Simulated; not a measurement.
# C₂H₆GaN: two torsions

A grid of calculations on C₂H₆GaN, SMILES C=C[NH][GaH2], to see where the energy is lowest and how it rises around there.

Computed with an electronic-structure code. Level: RKS B3LYP-D4/def2-SVP.

### Step 1. The system as given

SMILES `C=C[NH][GaH2]`, 10 atoms, charge 0, spin multiplicity 1.

Atoms are counted from 1 here; the program's logs count them from 0.

Bond lengths: C1–C2 1.354 Å, C1–H5 1.102 Å, C1–H6 1.098 Å, C2–N3 1.388 Å, C2–H7 1.105 Å, N3–Ga4 1.854 Å, N3–H8 1.026 Å, Ga4–H9 1.568 Å, Ga4–H10 1.568 Å. Angles: C2–C1–H5 121.8°, C2–C1–H6 120.4°, H5–C1–H6 117.8°, C1–C2–N3 126.6°, C1–C2–H7 119.5°, N3–C2–H7 113.9°, C2–N3–Ga4 127.8°, C2–N3–H8 113.2°, Ga4–N3–H8 118.9°, N3–Ga4–H9 114.7°, N3–Ga4–H10 115.0°, H9–Ga4–H10 130.4°.

Geometry (Å):

```xyz
10
C2H6GaN
C    -1.39754    1.43767   -0.23261
C    -0.57262    0.49899    0.28817
N     0.35945   -0.26009   -0.40655
Ga    1.50439   -1.55193    0.26874
H    -1.39215    1.68468   -1.30695
H    -2.09960    1.98043    0.41450
H    -0.61030    0.28165    1.37134
H     0.38534   -0.04975   -1.41056
H     2.43592   -2.22282   -0.79873
H     1.38712   -1.79882    1.81266
```

This geometry comes from a loose relaxation at PBE in a small basis, which is not shown.

### Step 2. Relaxing the molecule

input.yaml reads:

```yaml
crystal:
  periodic: [false, false, false]
  atoms:
    - { symbol: C, position_ang: [-1.397537, 1.437667, -0.232613] }
    - { symbol: C, position_ang: [-0.572624, 0.498992, 0.288166] }
    - { symbol: "N", position_ang: [0.359451, -0.260093, -0.406553] }
    - { symbol: Ga, position_ang: [1.504388, -1.551933, 0.26874] }
    - { symbol: H, position_ang: [-1.39215, 1.684683, -1.306945] }
    - { symbol: H, position_ang: [-2.099599, 1.98043, 0.414501] }
    - { symbol: H, position_ang: [-0.610297, 0.281653, 1.371337] }
    - { symbol: H, position_ang: [0.385336, -0.049747, -1.410561] }
    - { symbol: H, position_ang: [2.435916, -2.22282, -0.798735] }
    - { symbol: H, position_ang: [1.387115, -1.798822, 1.812663] }
basis:
  gaussian: { orbitals: def2-SVP }
hamiltonian:
  xc: { name: B3LYP }
  dispersion: d4
output:
  forces: true
relax:
  f_tol: 0.003
  max_steps: 120
```

On the command line:

```bash
$ dft run input.yaml --threads 1 --pin off --max-ram 2560MiB --backend cpu --events-out ev --progress --plain --runs-dir out
```

Log:

```text
Warning: RAYON_NUM_THREADS=1 ignored (pool sized by the plan → 1); use --threads N
The last accepted step is kept in <dir> (removed where the run ends without a failure and the disk answers)
Engine: dft, x86_64-unknown-linux-gnu
Functional definition: B3LYP
  parameter a0 = 0.2
  parameter ax = 0.72
  parameter ac = 0.81
  exchange = (1 - a0 - ax)*slater_x + ax*b88_x + a0*exact_x
  correlation = (1 - ac)*vwn_rpa_c + ac*lyp_c
1167 factors; integrals over basis functions are off by at most 3.7e-4 eV
mean field evaluation 1: about -56022.9707 eV, gradient 6.1e1 eV
mean field evaluation 2: about -55994.3055 eV, gradient 1.1e2 eV
mean field evaluation 4: about -56031.2608 eV, gradient 8.9e0 eV
mean field evaluation 8: about -56031.4797 eV, gradient 2.2e-1 eV
mean field evaluation 16: about -56031.4798 eV, gradient 2.0e-5 eV
mean field -56031.47983366 eV, -2059.1189043859 hartree, gradient 2.0e-5 eV, S^2 0.000000; 0 other end points of the search recorded, 0 dependent functions left out
the calculation of the forces begins
reference -56031.48009067 eV, -2059.1189138310 hartree; 28, 28 occupied and 76, 76 virtual orbitals, 1167 factors
relax step   1: F+E_penalty+E_count = -56031.78334288 eV  Δ(F+E_penalty+E_count) = +0.000e0 eV  max|allowed force component| = 3.230e-1 eV/Å  Δτ_max = 0.0000 Å  (27 SCF iters, accepted)
these checks for a lower state are left out or cut short: starts, cluster_reference, orbital_swaps, neighbouring_geometries, increment
1167 factors; integrals over basis functions are off by at most 3.6e-4 eV
mean field -56031.48749692 eV, -2059.1191860053 hartree, gradient 1.2e-5 eV, S^2 0.000000; 0 other end points of the search recorded, 0 dependent functions left out
the calculation of the forces begins
reference -56031.48775335 eV, -2059.1191954290 hartree; 28, 28 occupied and 76, 76 virtual orbitals, 1167 factors
relax step   2: F+E_penalty+E_count = -56031.79163418 eV  Δ(F+E_penalty+E_count) = -8.291e-3 eV  max|allowed force component| = 8.342e-2 eV/Å  Δτ_max = 0.0108 Å  (30 SCF iters, accepted)
these checks for a lower state are left out or cut short: starts, cluster_reference, orbital_swaps, neighbouring_geometries, increment
1167 factors; integrals over basis functions are off by at most 3.5e-4 eV
mean field -56031.48781464 eV, -2059.1191976813 hartree, gradient 1.6e-5 eV, S^2 0.000000; 0 other end points of the search recorded, 0 dependent functions left out
the calculation of the forces begins
reference -56031.48807090 eV, -2059.1192070989 hartree; 28, 28 occupied and 76, 76 virtual orbitals, 1167 factors
relax step   3: F+E_penalty+E_count = -56031.79223130 eV  Δ(F+E_penalty+E_count) = -5.971e-4 eV  max|allowed force component| = 1.550e-2 eV/Å  Δτ_max = 0.0035 Å  (25 SCF iters, accepted)
these checks for a lower state are left out or cut short: starts, cluster_reference, orbital_swaps, neighbouring_geometries, increment
1167 factors; integrals over basis functions are off by at most 3.5e-4 eV
mean field evaluation 32: about -56031.4878 eV, gradient 2.2e-5 eV
mean field -56031.48781987 eV, -2059.1191978739 hartree, gradient 2.7e-5 eV, S^2 0.000000; 0 other end points of the search recorded, 0 dependent functions left out
the calculation of the forces begins
reference -56031.48807614 eV, -2059.1192072916 hartree; 28, 28 occupied and 76, 76 virtual orbitals, 1167 factors
relax step   4: F+E_penalty+E_count = -56031.79223796 eV  Δ(F+E_penalty+E_count) = -6.665e-6 eV  max|allowed force component| = 7.673e-3 eV/Å  Δτ_max = 0.0007 Å  (20 SCF iters, accepted)
these checks for a lower state are left out or cut short: starts, cluster_reference, orbital_swaps, neighbouring_geometries, increment
1167 factors; integrals over basis functions are off by at most 3.5e-4 eV
mean field -56031.48782653 eV, -2059.1191981184 hartree, gradient 2.1e-5 eV, S^2 0.000000; 0 other end points of the search recorded, 0 dependent functions left out
the calculation of the forces begins
reference -56031.48808280 eV, -2059.1192075363 hartree; 28, 28 occupied and 76, 76 virtual orbitals, 1167 factors
relax step   5: F+E_penalty+E_count = -56031.79223936 eV  Δ(F+E_penalty+E_count) = -1.402e-6 eV  max|allowed force component| = 2.594e-3 eV/Å  Δτ_max = 0.0006 Å  (19 SCF iters, accepted)
1167 factors; integrals over basis functions are off by at most 3.5e-4 eV
mean field -56031.48782653 eV, -2059.1191981184 hartree, gradient 2.1e-5 eV, S^2 0.000000; 1 other end points of the search recorded, 0 dependent functions left out
the calculation of the forces begins
reference -56031.48808280 eV, -2059.1192075363 hartree; 28, 28 occupied and 76, 76 virtual orbitals, 1167 factors
Total energy: -56031.79249564 eV, -2059.1303945016 hartree
Atom 0 at    -1.393672     1.433549    -0.230599 Å, force     0.000272    -0.000564    -0.001031 eV/Å
Atom 1 at    -0.573917     0.501245     0.285110 Å, force    -0.001639    -0.002049     0.000145 eV/Å
Atom 2 at     0.357916    -0.258343    -0.407513 Å, force    -0.001575     0.002594    -0.001161 eV/Å
Atom 3 at     1.496796    -1.543806     0.265956 Å, force     0.001962    -0.001889     0.001369 eV/Å
Atom 4 at    -1.389762     1.679911    -1.297135 Å, force     0.000332     0.000496     0.000748 eV/Å
Atom 5 at    -2.090975     1.972309     0.412308 Å, force     0.000477    -0.000142    -0.000207 eV/Å
Atom 6 at    -0.611180     0.284962     1.360157 Å, force     0.001299     0.000682    -0.000404 eV/Å
Atom 7 at     0.383649    -0.049629    -1.404041 Å, force    -0.000412     0.000381     0.000841 eV/Å
Atom 8 at     2.430426    -2.220249    -0.786710 Å, force    -0.000358     0.000188    -0.000143 eV/Å
Atom 9 at     1.390718    -1.799939     1.802468 Å, force    -0.000358     0.000303    -0.000158 eV/Å
Dipole moment:     0.101212    -0.079151    -0.090232 e Å
```

Wall time 37 s (1 thread of Intel Xeon Platinum 8259CL at 2.50GHz (Skylake/Cascade Lake), shared host); peak memory 0.25 GiB.

Along the way:

| step | energy from step 1 (eV) | largest force component (eV/Å) |
| --- | --- | --- |
| 1 | 0.0000 | 0.3230 |
| 2 | -0.0083 | 0.0834 |
| 3 | -0.0089 | 0.0155 |
| 4 | -0.0089 | 0.0077 |
| 5 | -0.0089 | 0.0026 |

Distances of close pairs at the start and the end, largest changes first:

| bond | before (Å) | after (Å) | change (Å) |
| --- | --- | --- | --- |
| C1–C2 | 1.354 | 1.344 | -0.010 |
| N3–Ga4 | 1.854 | 1.845 | -0.009 |
| C2–H7 | 1.105 | 1.097 | -0.008 |
| C1–H5 | 1.102 | 1.095 | -0.008 |
| N3–H8 | 1.026 | 1.018 | -0.008 |
| C1–H6 | 1.098 | 1.091 | -0.007 |
| Ga4–H10 | 1.568 | 1.561 | -0.007 |
| Ga4–H9 | 1.568 | 1.561 | -0.006 |

### Step 3. Plan of the scan

- dihedral H5–C1–C2–N3: 8 values from −180 to 135 °, periodic
- dihedral C2–N3–Ga4–H9: 8 values from −180 to 135 °, periodic

Energies count from the relaxed molecule at the same level. Points are written as (first, second).

Below, 2 of the grid's runs; all are launched alike.

(Continued in part 2 of 2.)
